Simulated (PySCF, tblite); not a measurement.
# C5H5NS: protonation, NMR shifts, part 4 of 4

tblite 0.8.0 and PySCF 2.14.0. Atoms count from 0.

## 31. Protonation: PBE0-D3(BJ)/def2-TZVP

This step combines the energies above: geometries from GFN2-xTB, zero-point and thermal terms from GFN2-xTB.

Job settings and geometry (Å):

```
{"job": {"kind": "pa", "level": {"xc": "PBE0", "basis": "def2-TZVP", "d3": "d3bj", "solvents": ["1,4-dioxane"]}}, "charge": 0, "multiplicity": 1}
S      3.005069     0.178594    -0.014332
C      1.353878     0.128556    -0.010112
C      0.500966     1.267678    -0.018855
C     -0.850631     1.129776    -0.013883
C     -1.436395    -0.161283     0.001870
C     -0.618307    -1.245904     0.010050
N      0.722569    -1.093567     0.003988
H      0.977094     2.234692    -0.029500
H     -1.490531     1.998954    -0.021104
H     -2.506062    -0.279199     0.007145
H     -0.990681    -2.259207     0.022215
H      1.335429    -1.900461     0.010463
```

Output (the driver's rows laid out field by field):

```text
protonation site by site, PBE0-D3(BJ)/def2-TZVP // GFN2-xTB

row 1
  formula                 C5H6NS
  charge                  1
  multiplicity            1
  smiles                  [SH+]=c1cccc[nH]1
  kept                    yes
  pieces                  1
  point_group             Cs
  atom                    0
  element                 S
  electronic              955.82
  enthalpy                938.55
  free_energy             907.62
  solution                1,4-dioxane 1018.12
  share_gas               1.0
  share_solution          1,4-dioxane 1.0

row 2
  formula                 C5H6NS
  charge                  1
  multiplicity            1
  smiles                  S=C1CC=CC=[NH+]1
  kept                    yes
  pieces                  1
  point_group             C1
  atom                    2
  element                 C
  triplet_less_singlet_ev 1.243
  electronic              830.66
  enthalpy                810.93
  free_energy             780.83
  solution                1,4-dioxane 896.09
  share_gas               6.128e-23
  share_solution          1,4-dioxane 4.181e-22

row 3
  formula                 C5H6NS
  charge                  1
  multiplicity            1
  smiles                  S=C1C=CCC=[NH+]1
  kept                    yes
  pieces                  1
  point_group             Cs
  atom                    4
  element                 C
  triplet_less_singlet_ev 1.3957
  electronic              828.35
  enthalpy                808.81
  free_energy             778.8
  solution                1,4-dioxane 897.16
  share_gas               2.702e-23
  share_solution          1,4-dioxane 6.438e-22

row 4
  formula                 C5H6NS
  charge                  1
  multiplicity            1
  smiles                  S=C1C=CC=C[NH2+]1
  kept                    yes
  pieces                  1
  point_group             C1
  atom                    6
  element                 N
  triplet_less_singlet_ev 1.3483
  electronic              757.94
  enthalpy                736.89
  free_energy             708.06
  solution                1,4-dioxane 830.18
  share_gas               1.093e-35
  share_solution          1,4-dioxane 1.187e-33
```

Wall time 8.5 min (1 thread of Arm Neoverse N1, shared host); peak memory 0.83 GiB.

Energy given off on adding a proton (kJ/mol, gas phase, 298 K for the thermal columns):

```tsv
site	product	electronic	enthalpy	free energy
S0	[SH+]=c1cccc[nH]1	955.8	938.5	907.6
C2	S=C1CC=CC=[NH+]1	830.7	810.9	780.8
C4	S=C1C=CCC=[NH+]1	828.4	808.8	778.8
N6	S=C1C=CC=C[NH2+]1	757.9	736.9	708.1
```

Free energies in a continuum (kJ/mol, same sign; the bare proton is left unsolvated, so these are no solution acidities or basicities): 1,4-dioxane: S0 1018.1, C2 896.1, C4 897.2, N6 830.2.

## 32. NMR shifts: GIAO PBE0/pcSseg-1

The job, as its differences from that of step 31:

```diff
@@ -1,2 +1,2 @@
-{"job": {"kind": "pa", "level": {"xc": "PBE0", "basis": "def2-TZVP", "d3": "d3bj", "solvents": ["1,4-dioxane"]}}, "charge": 0, "multiplicity": 1}
+{"job": {"kind": "nmr", "xc": "PBE0", "basis": "pcSseg-1", "pop": false}, "charge": 0, "multiplicity": 1}
 S      3.005069     0.178594    -0.014332
```

Method: GIAO PBE0/pcSseg-1 NMR shielding, non-relativistic, gas phase.

What it wrote:

```text
coarse grid: 11216 points
cycle   1  E = -645.8913011133  dE =  1.365e+00  |g| = 4.428e-01  |ddm| = 3.491e+00
cycle   2  E = -645.7208271887  dE =  1.705e-01  |g| = 8.990e-01  |ddm| = 1.852e+00
cycle   3  E = -645.9578990603  dE = -2.371e-01  |g| = 1.211e-01  |ddm| = 1.230e+00
cycle   4  E = -645.9611286136  dE = -3.230e-03  |g| = 4.450e-02  |ddm| = 1.650e-01
cycle   5  E = -645.9615411065  dE = -4.125e-04  |g| = 1.870e-02  |ddm| = 6.900e-02
cycle   6  E = -645.9616393903  dE = -9.828e-05  |g| = 4.060e-03  |ddm| = 2.559e-02
cycle   7  E = -645.9616433302  dE = -3.940e-06  |g| = 1.533e-03  |ddm| = 5.065e-03
final grid: 105640 points
cycle   8  E = -646.0026986982  dE = -2.065e-05  |g| = 9.567e-03  |ddm| = 3.762e-02
cycle   9  E = -646.0026448467  dE =  5.385e-05  |g| = 1.690e-02  |ddm| = 2.867e-02
cycle  10  E = -646.0027215901  dE = -7.674e-05  |g| = 1.516e-03  |ddm| = 2.146e-02
cycle  11  E = -646.0027222047  dE = -6.145e-07  |g| = 3.600e-04  |ddm| = 2.111e-03
cycle  12  E = -646.0027222340  dE = -2.935e-08  |g| = 1.522e-04  |ddm| = 5.615e-04
cycle  13  E = -646.0027222406  dE = -6.578e-09  |g| = 4.799e-05  |ddm| = 2.068e-04
cycle  14  E = -646.0027222411  dE = -4.890e-10  |g| = 1.531e-05  |ddm| = 5.207e-05
converged SCF energy = -646.0027222411

GIAO shielding tensors (ppm)
atom      isotropic    diamagn.    paramagn.     s11        s22        s33       span
  0 S      223.892    1055.582    -831.690    -20.824    170.602    521.898    542.722
  1 C       -1.514     251.085    -252.599   -140.456      6.417    129.498    269.954
  2 C       45.677     252.576    -206.899    -53.750     45.376    145.405    199.155
  3 C       46.666     252.306    -205.640    -69.997     37.985    172.012    242.009
  4 C       73.437     255.512    -182.075    -25.938     69.298    176.950    202.888
  5 C       46.355     250.996    -204.641    -51.764     42.280    148.548    200.311
  6 N       55.549     328.882    -273.334    -83.231    106.542    143.334    226.565
  7 H       24.271      30.852      -6.580     21.195     22.484     29.135      7.940
  8 H       24.643      30.263      -5.620     22.534     23.913     27.481      4.946
  9 H       25.549      30.528      -4.979     23.726     25.828     27.094      3.368
 10 H       24.633      29.312      -4.679     21.453     25.568     26.879      5.426
 11 H       22.374      31.922      -9.547     17.806     24.206     25.112      7.305
```

It took 23 s on 1 thread of Arm Neoverse N1, shared host; peak memory 0.85 GiB.

Shifts follow as δ = σ(reference) − σ, with reference shieldings (ppm) from runs at the same level and on the same kind of geometry: ¹H TMS 31.72, ¹³C TMS 186.9, ¹⁵N NH3 267.7, ³³S CS2 504. The references are single molecules in the gas phase, so shifts against H2O, NH3, PH3, H3PO4 or CFCl3 are not on the usual liquid scales and can be off by tens of ppm.

```tsv
atoms	environment	σ (ppm)	δ (ppm)	δ scaled to CDCl3
C1	substituted aromatic carbon next to a ring nitrogen	-1.5	188.4	177.6
C2	aromatic CH	45.7	141.2	135.9
C5	aromatic CH next to a ring nitrogen	46.4	140.6	135.3
C3	aromatic CH	46.7	140.3	135.0
C4	aromatic CH	73.4	113.5	108.8
H11	hydrogen on a pyrrole-type ring nitrogen	22.37	9.34	–
H7	hydrogen on an aromatic CH	24.27	7.45	7.12
H10	hydrogen on an aromatic CH next to a ring nitrogen	24.63	7.08	6.78
H8	hydrogen on an aromatic CH	24.64	7.07	6.77
H9	hydrogen on an aromatic CH	25.55	6.17	5.92
S0	sulfur bonded to C	224	280	–
N6	pyrrole-type ring nitrogen	55.5	212.2	–
```

The scaled column applies a straight-line fit of computed shieldings to shifts measured in CDCl3, with any fitted terms for Cl, Br or S neighbours (root-mean-square error 0.16 ppm for H, 1.9 ppm for C).

Ring of atoms C1, C2, C3, C4, C5, N6: NICS(0) -1.1, NICS(1) -4.5, NICS(1)zz -8.8 ppm (means of both faces).

## 33. NMR shifts (C₅H₆NS+, [SH+]=c1cccc[nH]1, multiplicity 1): GIAO PBE0/pcSseg-1

Job settings and geometry (Å):

```
{"job": {"kind": "nmr", "xc": "PBE0", "basis": "pcSseg-1", "pop": false}, "charge": 1, "multiplicity": 1}
S      3.061115    -0.152266    -0.348053
C      1.338478    -0.046100    -0.197702
C      0.598029     1.140585    -0.244243
C     -0.773369     1.092796    -0.116670
C     -1.419053    -0.137182     0.060439
C     -0.661254    -1.278877     0.101806
N      0.675162    -1.208988    -0.026129
H      1.105629     2.082298    -0.380069
H     -1.348998     2.005024    -0.154060
H     -2.490041    -0.189092     0.164582
H     -1.091969    -2.259571     0.235224
H      1.220217    -2.067799     0.005865
H      3.285714     1.153982    -0.487958
```

Level: GIAO PBE0/pcSseg-1 NMR shielding, non-relativistic, gas phase.

What it wrote:

```text
coarse grid: 11840 points
cycle   1  E = -646.2741765233  dE =  1.611e+00  |g| = 3.851e-01  |ddm| = 3.535e+00
cycle   2  E = -646.1926111480  dE =  8.157e-02  |g| = 6.953e-01  |ddm| = 1.084e+00
cycle   3  E = -646.3188258106  dE = -1.262e-01  |g| = 5.058e-02  |ddm| = 6.196e-01
cycle   4  E = -646.3191957046  dE = -3.699e-04  |g| = 3.478e-02  |ddm| = 8.540e-02
cycle   5  E = -646.3194827232  dE = -2.870e-04  |g| = 5.953e-03  |ddm| = 3.110e-02
cycle   6  E = -646.3194912603  dE = -8.537e-06  |g| = 1.875e-03  |ddm| = 7.880e-03
final grid: 111016 points
cycle   7  E = -646.3604176016  dE = -3.073e-05  |g| = 7.932e-03  |ddm| = 3.915e-02
cycle   8  E = -646.3604046854  dE =  1.292e-05  |g| = 1.063e-02  |ddm| = 1.935e-02
cycle   9  E = -646.3604333928  dE = -2.871e-05  |g| = 8.171e-04  |ddm| = 1.178e-02
cycle  10  E = -646.3604335138  dE = -1.209e-07  |g| = 4.132e-04  |ddm| = 9.935e-04
cycle  11  E = -646.3604335558  dE = -4.207e-08  |g| = 8.199e-05  |ddm| = 4.176e-04
cycle  12  E = -646.3604335574  dE = -1.529e-09  |g| = 3.817e-05  |ddm| = 1.066e-04
cycle  13  E = -646.3604335577  dE = -3.649e-10  |g| = 8.876e-06  |ddm| = 4.155e-05
converged SCF energy = -646.3604335577

GIAO shielding tensors (ppm)
atom      isotropic    diamagn.    paramagn.     s11        s22        s33       span
  0 S      449.740    1052.838    -603.098    216.972    418.030    714.217    497.245
  1 C       20.104     257.632    -237.527    -69.318    -13.031    142.662    211.980
  2 C       51.608     256.680    -205.072    -50.671     45.600    159.894    210.565
  3 C       30.212     252.414    -222.201    -86.197     -5.523    182.358    268.555
  4 C       55.987     255.995    -200.008    -50.044     33.300    184.704    234.747
  5 C       40.024     252.197    -212.173    -60.912     24.092    156.892    217.805
  6 N       65.745     330.553    -264.808    -72.456     66.357    203.336    275.792
  7 H       23.654      31.743      -8.089     19.667     22.844     28.451      8.784
  8 H       22.915      29.484      -6.569     20.086     22.460     26.198      6.111
  9 H       23.629      29.414      -5.785     20.746     24.199     25.941      5.195
 10 H       23.229      28.266      -5.037     19.097     24.397     26.193      7.096
 11 H       21.796      30.141      -8.346     14.645     24.687     26.055     11.410
 12 H       26.172      27.312      -1.140     19.497     24.853     34.166     14.669
```

It took 25 s on 1 thread of Arm Neoverse N1, shared host; peak memory 0.85 GiB.

The references, computed at this level on geometries of the same kind, shield at (ppm): ¹H TMS 31.72, ¹³C TMS 186.9, ¹⁵N NH3 267.7, ³³S CS2 504. Their shielding less the atom's gives the shift. The references are single molecules in the gas phase, so shifts against H2O, NH3, PH3, H3PO4 or CFCl3 are not on the usual liquid scales and can be off by tens of ppm.

```tsv
atoms	environment	σ (ppm)	δ (ppm)
C1	carbon bonded to C, N, S	20.1	166.8
C3	carbon bonded to 2 C, H	30.2	156.7
C5	carbon bonded to C, N, H	40.0	146.9
C2	carbon bonded to 2 C, H	51.6	135.3
C4	carbon bonded to 2 C, H	56.0	130.9
H11	hydrogen on a nitrogen bonded to 2 C	21.80	9.92
H8	hydrogen on a carbon bonded to 2 C	22.91	8.80
H10	hydrogen on a carbon bonded to C, N	23.23	8.49
H9	hydrogen on a carbon bonded to 2 C	23.63	8.09
H7	hydrogen on a carbon bonded to 2 C	23.65	8.06
H12	hydrogen on a sulfur bonded to C	26.17	5.55
S0	sulfur bonded to C, H	450	54
N6	nitrogen bonded to 2 C, H	65.7	202.0
```

Ring of atoms C1, C2, C3, C4, C5, N6: NICS(0) -6.4, NICS(1) -9.0, NICS(1)zz -21.6 ppm (means of both faces).

## 34. NMR shifts (C₅H₆NS+, S=C1CC=CC=[NH+]1, multiplicity 1): GIAO PBE0/pcSseg-1

Job settings and geometry (Å):

```
{"job": {"kind": "nmr", "xc": "PBE0", "basis": "pcSseg-1", "pop": false}, "charge": 1, "multiplicity": 1}
S      2.991053     0.098198     0.150898
C      1.384857     0.087141    -0.089898
C      0.539395     1.304011    -0.313431
C     -0.904434     1.099338    -0.097437
C     -1.439072    -0.139950     0.045691
C     -0.587434    -1.263722     0.028401
N      0.715234    -1.131796    -0.075338
H      0.913384     2.142167     0.288173
H     -1.530270     1.979773    -0.062499
H     -2.497379    -0.290270     0.184851
H     -0.992022    -2.262487     0.132537
H      1.323034    -1.948939    -0.000498
H      0.683188     1.648475    -1.351190
```

Level: GIAO PBE0/pcSseg-1 NMR shielding, non-relativistic, gas phase.

What it wrote:

```text
coarse grid: 11840 points
cycle   1  E = -646.1853966700  dE =  1.593e+00  |g| = 4.981e-01  |ddm| = 3.491e+00
cycle   2  E = -645.1618963055  dE =  1.024e+00  |g| = 1.728e+00  |ddm| = 2.520e+00
cycle   3  E = -646.2467930296  dE = -1.085e+00  |g| = 2.999e-01  |ddm| = 2.165e+00
cycle   4  E = -646.2716095506  dE = -2.482e-02  |g| = 9.030e-02  |ddm| = 4.138e-01
cycle   5  E = -646.2734254248  dE = -1.816e-03  |g| = 4.489e-02  |ddm| = 1.052e-01
cycle   6  E = -646.2738396993  dE = -4.143e-04  |g| = 1.118e-02  |ddm| = 3.572e-02
cycle   7  E = -646.2738761965  dE = -3.650e-05  |g| = 4.834e-03  |ddm| = 1.857e-02
cycle   8  E = -646.2738829376  dE = -6.741e-06  |g| = 1.871e-03  |ddm| = 6.573e-03
final grid: 111016 points
cycle   9  E = -646.3151802601  dE = -1.164e-05  |g| = 1.187e-02  |ddm| = 3.306e-02
cycle  10  E = -646.3150575637  dE =  1.227e-04  |g| = 2.387e-02  |ddm| = 3.839e-02
cycle  11  E = -646.3152167635  dE = -1.592e-04  |g| = 2.361e-03  |ddm| = 2.880e-02
cycle  12  E = -646.3152181873  dE = -1.424e-06  |g| = 3.617e-04  |ddm| = 2.450e-03
cycle  13  E = -646.3152182151  dE = -2.782e-08  |g| = 1.921e-04  |ddm| = 5.273e-04
cycle  14  E = -646.3152182247  dE = -9.614e-09  |g| = 5.837e-05  |ddm| = 2.009e-04
cycle  15  E = -646.3152182257  dE = -9.993e-10  |g| = 1.840e-05  |ddm| = 8.370e-05
converged SCF energy = -646.3152182257

GIAO shielding tensors (ppm)
atom      isotropic    diamagn.    paramagn.     s11        s22        s33       span
  0 S     -651.790    1053.729   -1705.520  -2227.610   -324.642    596.881   2824.491
  1 C      -23.082     255.667    -278.749   -214.020     28.072    116.702    330.722
  2 C      128.883     250.658    -121.775     88.365    147.213    151.071     62.706
  3 C      -10.212     255.128    -265.339   -127.867    -67.981    165.214    293.081
  4 C       59.951     255.062    -195.110    -46.689     51.270    175.273    221.962
  5 C       24.489     252.159    -227.671    -88.684     15.732    146.418    235.102
  6 N       39.895     330.286    -290.391    -83.474     58.229    144.928    228.402
  7 H       25.765      27.491      -1.726     21.873     26.332     29.091      7.219
  8 H       22.974      28.746      -5.771     20.150     22.371     26.402      6.253
  9 H       24.349      29.040      -4.691     23.124     23.717     26.206      3.082
 10 H       23.408      27.753      -4.344     21.118     22.543     26.562      5.444
 11 H       22.383      30.522      -8.138     18.112     22.687     26.351      8.239
 12 H       26.433      26.801      -0.368     23.661     24.706     30.934      7.273
```

Wall time 26 s (1 thread of Arm Neoverse N1, shared host); peak memory 0.85 GiB.

Shifts follow as δ = σ(reference) − σ, with reference shieldings (ppm) from runs at the same level and on the same kind of geometry: ¹H TMS 31.72, ¹³C TMS 186.9, ¹⁵N NH3 267.7, ³³S CS2 504. The references are single molecules in the gas phase, so shifts against H2O, NH3, PH3, H3PO4 or CFCl3 are not on the usual liquid scales and can be off by tens of ppm. Atoms listed in one row are averaged.

```tsv
atoms	environment	σ (ppm)	δ (ppm)
C1	carbon bonded to C, N, S	-23.1	210.0
C3	carbon bonded to 2 C, H	-10.2	197.1
C5	carbon bonded to C, N, H	24.5	162.4
C4	carbon bonded to 2 C, H	60.0	127.0
C2	carbon bonded to 2 C, 2 H	128.9	58.0
H11	hydrogen on a nitrogen bonded to 2 C	22.38	9.33
H8	hydrogen on a carbon bonded to 2 C	22.97	8.74
H10	hydrogen on a carbon bonded to C, N	23.41	8.31
H9	hydrogen on a carbon bonded to 2 C	24.35	7.37
H7, H12	hydrogen on a carbon bonded to 2 C	26.10	5.62
S0	sulfur bonded to C	-652	1156
N6	nitrogen bonded to 2 C, H	39.9	227.8
```

Ring of atoms C1, C2, C3, C4, C5, N6: NICS(0) 6.6, NICS(1) 0.6, NICS(1)zz 5.2 ppm (means of both faces).

## 35. Spectra of the species

Job settings and geometry (Å):

```
{"job": {"kind": "pa", "level": {"xc": "PBE0", "basis": "def2-TZVP", "d3": "d3bj", "solvents": ["1,4-dioxane"]}, "spectra": true}, "charge": 0, "multiplicity": 1}
S      3.005069     0.178594    -0.014332
C      1.353878     0.128556    -0.010112
C      0.500966     1.267678    -0.018855
C     -0.850631     1.129776    -0.013883
C     -1.436395    -0.161283     0.001870
C     -0.618307    -1.245904     0.010050
N      0.722569    -1.093567     0.003988
H      0.977094     2.234692    -0.029500
H     -1.490531     1.998954    -0.021104
H     -2.506062    -0.279199     0.007145
H     -0.990681    -2.259207     0.022215
H      1.335429    -1.900461     0.010463
```

What it wrote:

```text
nmr S=c1cccc[nH]1 +0: GIAO PBE0/pcSseg-1 NMR shielding, non-relativistic, gas phase
nmr [SH+]=c1cccc[nH]1 +1: GIAO PBE0/pcSseg-1 NMR shielding, non-relativistic, gas phase
nmr S=C1CC=CC=[NH+]1 +1: GIAO PBE0/pcSseg-1 NMR shielding, non-relativistic, gas phase
```

Wall time 74 s (1 thread of Arm Neoverse N1, shared host); peak memory 0.85 GiB.

This step only lists the spectra that were run on the species above.

## 36. Outcome

This closing draws on all 4 parts.

| quantity | value |
| --- | --- |
| strongest single infrared mode (GFN2-xTB) | 1522 cm⁻¹, 215 km/mol |
| zero-point energy (GFN2-xTB) | 55.3 kcal/mol |
| proton affinity (−ΔH), S0 (PBE0-D3(BJ)/def2-TZVP) | 938.5 kJ/mol |
| proton affinity (−ΔH), C2 (PBE0-D3(BJ)/def2-TZVP) | 810.9 kJ/mol |
| proton affinity (−ΔH), C4 (PBE0-D3(BJ)/def2-TZVP) | 808.8 kJ/mol |
| proton affinity (−ΔH), N6 (PBE0-D3(BJ)/def2-TZVP) | 736.9 kJ/mol |
| ¹³C shifts against TMS (PBE0/pcSseg-1) | 188.4, 141.2, 140.6, 140.3, 113.5 ppm |
| ¹H shifts against TMS (PBE0/pcSseg-1) | 9.34, 7.45, 7.08, 7.07, 6.17 ppm |
| ³³S shifts against CS2 (PBE0/pcSseg-1) | 280 ppm |
| ¹⁵N shifts against NH3 (PBE0/pcSseg-1) | 212.2 ppm |

No mode is imaginary among the 30: a minimum at this level. The strongest single mode, at 1522 cm⁻¹, is carried by C4, C3, C5, C2. Unscaled tight-binding wavenumbers are off by several per cent, some by more. Its intensities can rank the bands wrongly. At PBE0-D3(BJ)/def2-TZVP the proton affinity (−ΔH) runs from 736.9 kJ/mol (N6) to 938.5 kJ/mol (S0). 
